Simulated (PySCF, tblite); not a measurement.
# C2H10GeSi3: geometry, infrared bands and NMR shifts

What infrared bands and NMR shifts should C2H10GeSi3 (`C#C[SiH2][Si@@H]([SiH3])[GeH3]`) show?

The runs use tblite 0.8.0 and PySCF 2.14.0, with density-fitted response routines of our own; the level of theory stands in each step. All values are computed, except where a source is named. Atoms count from 0, in the outputs and in this text.

### 1 The starting structure

16 atoms, charge 0, multiplicity 1; geometry from: force field or distance geometry start.

Bonds of the start (Å): C0–C1 1.22, C1–Si2 1.80, Si2–Si3 2.24, Si3–Si4 2.25, Si3–Ge5 2.31, C0–H6 1.05, Si2–H7 1.46, Si2–H8 1.47, Si3–H9 1.46, Si4–H10 1.47, Si4–H11 1.46, Si4–H12 1.48, Ge5–H13 1.54, Ge5–H14 1.55, Ge5–H15 1.56.

### 2 Relaxing the molecule with GFN2-xTB

The job: settings as JSON, then the geometry in Å.

```
{"job": {"kind": "relax", "xc": "GFN2-xTB", "basis": "xTB"}, "charge": 0, "multiplicity": 1}
C      3.070100     0.084400     0.882500
C      2.304300    -0.175500    -0.028800
Si     1.179000    -0.584300    -1.370400
Si    -0.919900    -0.191800    -0.701300
Si    -1.350900    -1.485600     1.087200
Ge    -1.124200     2.020700    -0.087500
H      3.722400     0.325300     1.672600
H      1.321800    -1.992900    -1.733300
H      1.473900     0.265400    -2.534800
H     -1.867800    -0.509500    -1.771800
H     -1.217000    -2.899600     0.699100
H     -0.394000    -1.169100     2.149300
H     -2.723200    -1.221900     1.560500
H     -2.556300     2.288000     0.415500
H     -0.817600     2.926900    -1.309500
H     -0.108300     2.328500     1.059300
```

Started as:

```bash
OMP_NUM_THREADS=1 python probes_run.py task.json out
```

This one command runs all jobs of the session in turn.

**Question.** This job is followed by: GFN2-xTB harmonic vibrations, gas phase; GIAO PBE0/pcSseg-1 NMR shielding, non-relativistic, gas phase. Predict these results of the whole session: strongest single infrared mode (GFN2-xTB); zero-point energy (GFN2-xTB); 13C shifts against TMS (PBE0/pcSseg-1); 1H shifts against TMS (PBE0/pcSseg-1, means over atoms taken as alike); 29Si shifts against TMS (PBE0/pcSseg-1); 73Ge shifts against GeMe4 (PBE0/pcSseg-1).

**Answer**, as computed:

| quantity | value |
| --- | --- |
| strongest single infrared mode (GFN2-xTB) | 773 cm⁻¹, 701 km/mol |
| zero-point energy (GFN2-xTB) | 55.5 kcal/mol |
| 13C shifts against TMS (PBE0/pcSseg-1) | 107.7, 83.7 ppm |
| 1H shifts against TMS (PBE0/pcSseg-1, means over atoms taken as alike) | 4.57, 4.56, 3.70, 3.35, 3.34, 2.01 ppm |
| 29Si shifts against TMS (PBE0/pcSseg-1) | -93.3, -111.6, -135.4 ppm |
| 73Ge shifts against GeMe4 (PBE0/pcSseg-1) | -362 ppm |

**Reading.** Relaxing lowered the energy by 0.424 eV in 65 steps; the close pair that moved most is Si2–Si3, from 2.238 to 2.337 Å. All 42 modes are real, so the xTB geometry is a minimum. The strongest single mode, at 773 cm⁻¹, has its largest shares on H11, H12 and H10 (the list is cut at 3 atoms). GFN2-xTB is a fitted tight-binding method: band positions and strengths are rough. Its intensities can rank the bands wrongly. At PBE0/pcSseg-1: The widest tensor belongs to C1: span 281 ppm, with a paramagnetic part of -158 ppm. Spin-orbit coupling is left out, which matters for shieldings and couplings at and beside the heavy atoms.

Wall time with 16 atoms in the input: PBE0/pcSseg-1 NMR shielding in PySCF, 41 s, on one thread of Arm Neoverse V1. Time covers all that its run computed. The hosts were shared with other jobs.
